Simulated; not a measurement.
# C2H8B2: rigid torsion scan in Python

Aim: a rigid torsion scan, for C2H8B2, run from a script.

Computed with an electronic-structure code, driven from Python. Level of theory: B3LYP/def2-SVP.

### 1 Starting point

Bond lengths: B1–C2 1.551 Å, C2–B3 1.562 Å, B3–C4 1.628 Å, B1–H5 1.197 Å, B1–H6 1.244 Å, C2–H7 1.106 Å, C2–H8 1.072 Å, B3–H9 1.248 Å, C4–H10 1.073 Å, C4–H11 1.161 Å, C4–H12 1.070 Å. Angles (14 of 18 angles, heavy atoms first): B1–C2–B3 108.6°, C2–B3–C4 124.5°, B1–C2–H7 109.9°, B1–C2–H8 110.1°, B3–C2–H7 108.1°, B3–C2–H8 108.3°, C2–B1–H5 123.4°, C2–B1–H6 120.2°, C2–B3–H9 119.0°, C4–B3–H9 116.5°, B3–C4–H10 107.7°, B3–C4–H11 102.8°, B3–C4–H12 111.1°, H7–C2–H8 111.9°.

The script holds or builds the structure itself.

### 2 The code

File torsion_c2h8b2.py:

```python
'''Rigid torsion scan of C2H8B2.'''

import dft
from ase import Atoms

atoms = Atoms(['B', 'C', 'B', 'C', 'H', 'H', 'H', 'H', 'H', 'H', 'H', 'H'], positions=[
    (-0.8519, 1.493, -0.3452),
    (-0.9786, 0.2404, 0.5604),
    (0.4296, -0.4238, 0.6911),
    (1.2347, -1.1294, -0.5355),
    (-0.5849, 1.4385, -1.5104),
    (-1.1909, 2.6105, 0.0828),
    (-1.3115, 0.54, 1.5716),
    (-1.6464, -0.4699, 0.1145),
    (0.9898, -0.4387, 1.8063),
    (1.3534, -0.398, -1.312),
    (0.4894, -1.9424, -0.8976),
    (2.1441, -1.5756, -0.1919),
])

# relax first, so that the scan starts from a minimum
first = dft.Crystal.molecule_from_ase(atoms).calculation()
first = first.basis(gaussian='def2-SVP')
first = first.functional('b3lyp').relax(force_tolerance=0.02, max_steps=80)
atoms.positions = first.run(threads=1, backend='cpu').report['positions_ang']

start = atoms.get_dihedral(2, 1, 0, 4)
energies = {}
for turn in range(0, 360, 30):
    turned = atoms.copy()
    turned.set_dihedral(2, 1, 0, 4, start + turn, indices=[0, 4, 5])
    base = (
        dft.Crystal.molecule_from_ase(turned).calculation()
        .basis(gaussian='def2-SVP')
        .functional('b3lyp')
    )
    energies[round((start + turn) % 360)] = base.run(threads=1, backend='cpu').report['free_energy_ev']
floor = min(energies.values())
print('dihedral B2-C1-B0-H4 (deg)   E - E(min) (eV)')
for angle, e in sorted(energies.items()):
    print(f'{angle:8d} {(e - floor):14.3f}  ' + '#' * int(30 * (e - floor) / max(max(energies.values()) - floor, 1e-9)))
```

### 3 The input behind the calls

The package turns the script's settings into the engine's input (first run):

```yaml
crystal:
  periodic: [false, false, false]
  atoms:
    - { symbol: B, position_ang: [-0.8519, 1.493, -0.3452] }
    - { symbol: C, position_ang: [-0.9786, 0.2404, 0.5604] }
    - { symbol: B, position_ang: [0.4296, -0.4238, 0.6911] }
    - { symbol: C, position_ang: [1.2347, -1.1294, -0.5355] }
    - { symbol: H, position_ang: [-0.5849, 1.4385, -1.5104] }
    - { symbol: H, position_ang: [-1.1909, 2.6105, 0.0828] }
    - { symbol: H, position_ang: [-1.3115, 0.54, 1.5716] }
    - { symbol: H, position_ang: [-1.6464, -0.4699, 0.1145] }
    - { symbol: H, position_ang: [0.9898, -0.4387, 1.8063] }
    - { symbol: H, position_ang: [1.3534, -0.398, -1.312] }
    - { symbol: H, position_ang: [0.4894, -1.9424, -0.8976] }
    - { symbol: H, position_ang: [2.1441, -1.5756, -0.1919] }
basis:
  gaussian:
    orbitals: def2-SVP
hamiltonian:
  xc: b3lyp
relax:
  f_tol: 0.02
  max_steps: 80
```

### 4 Running it

On the command line:

```sh
python torsion_c2h8b2.py
```

Log:

```text
dihedral B2-C1-B0-H4 (deg)   E - E(min) (eV)
      22          0.262  #############################
      52          0.198  ######################
      82          0.064  #######
     112          0.000
     142          0.065  #######
     172          0.194  ######################
     202          0.264  ##############################
     232          0.199  ######################
     262          0.067  #######
     292          0.004
     322          0.065  #######
     352          0.191  #####################
```

It took 1.9 min on 1 thread of Arm Neoverse V1, shared host; peak memory 0.25 GiB.

### 5 Path of the relaxation of run 0

Step by step:

```
step  energy from step 1 (eV)  largest force component (eV/Å)
   1                   0.0000                          3.1177
   2                  -0.2133                          1.1314
   3                  -0.3090                          0.2966
   4                  -0.3202                          0.1731
   5                  -0.3261                          0.3457
   6                  -0.3319                          0.2928
   7                  -0.3609                          0.1478
   8                  -0.3620                          0.2615
   9                  -0.3641                          0.3332
  10                  -0.3727                          0.0841
  11                  -0.3734                          0.0948
  12                  -0.3749                          0.0717
  13                  -0.3700                          0.2652
  14                  -0.3766                          0.0759
  15                  -0.3775                          0.1370
  16                  -0.3784                          0.1366
  17                  -0.3806                          0.1195
  18                  -0.3823                          0.1758
  19                  -0.3801                          0.2667
  20                  -0.3852                          0.0336
  21                  -0.3863                          0.0384
  22                  -0.3867                          0.0518
  23                  -0.3868                          0.0293
  24                  -0.3868                          0.0264
  25                  -0.3869                          0.0052
```

Step 1 is the start. Steps 13, 19, 24 were tried and not accepted.

Before: Bond lengths: B1–C2 1.551 Å, C2–B3 1.562 Å, B3–C4 1.628 Å, B1–H5 1.197 Å, B1–H6 1.244 Å, C2–H7 1.106 Å, C2–H8 1.072 Å, B3–H9 1.248 Å, C4–H10 1.073 Å, C4–H11 1.161 Å, C4–H12 1.070 Å. Angles (14 of 18 angles, heavy atoms first): B1–C2–B3 108.6°, C2–B3–C4 124.5°, B1–C2–H7 109.9°, B1–C2–H8 110.1°, B3–C2–H7 108.1°, B3–C2–H8 108.3°, C2–B1–H5 123.4°, C2–B1–H6 120.2°, C2–B3–H9 119.0°, C4–B3–H9 116.5°, B3–C4–H10 107.7°, B3–C4–H11 102.8°, B3–C4–H12 111.1°, H7–C2–H8 111.9°.

After: Bond lengths: B1–C2 1.556 Å, C2–B3 1.573 Å, B3–C4 1.566 Å, B1–H5 1.209 Å, B1–H6 1.208 Å, C2–H7 1.111 Å, C2–H8 1.100 Å, B3–H9 1.213 Å, C4–H10 1.101 Å, C4–H11 1.108 Å, C4–H12 1.105 Å. Angles (14 of 18 angles, heavy atoms first): B1–C2–B3 109.0°, C2–B3–C4 124.3°, B1–C2–H7 105.0°, B1–C2–H8 114.3°, B3–C2–H7 102.8°, B3–C2–H8 113.2°, C2–B1–H5 121.5°, C2–B1–H6 120.3°, C2–B3–H9 117.7°, C4–B3–H9 118.0°, B3–C4–H10 115.7°, B3–C4–H11 107.9°, B3–C4–H12 110.7°, H7–C2–H8 111.5°.

Run 0 is this relaxation; the runs after it count from 1.

### 6 What each run gave

The 12 runs, in the order started:

```
run  turn (°)  energy from run 1 (eV)  SCF cycles  CPU time (s)
  1         0                  0.0000          16           2.3
  2        30                  0.0645          16           2.3
  3        60                  0.1942          14           2.1
  4        90                  0.2635          14           2.1
  5       120                  0.1985          16           2.3
  6       150                  0.0673          16           2.2
  7       180                  0.0038          16           2.3
  8       210                  0.0648          16           2.3
  9       240                  0.1913          14           2.1
 10       270                  0.2618          14           2.1
 11       300                  0.1980          16           2.2
 12       330                  0.0645          16           2.2
```

### 7 What came out

| quantity | value |
| --- | --- |
| runs compared | 12 |
| range of energy | 0.264 eV |
| lowest point, turn (°) | 0 |

In words: The lowest point is at 112° and the highest at 202°, 0.264 eV (25.5 kJ/mol) above it, with the rest of the molecule held. Run 0: After 21 moves the largest shift is 1.394 Å, of atom 10 (H). So large a move can change the bonding: the results belong to the relaxed structure. The scan is rigid and the energies are electronic, in a modest basis. With rigid groups the curve can differ much from the relaxed path, the start wasn't checked as a minimum of this torsion, and equivalent turns needn't return to the same energy. b3lyp holds the VWN-RPA fit, as in Gaussian; the form of ORCA and Turbomole is b3lyp5.
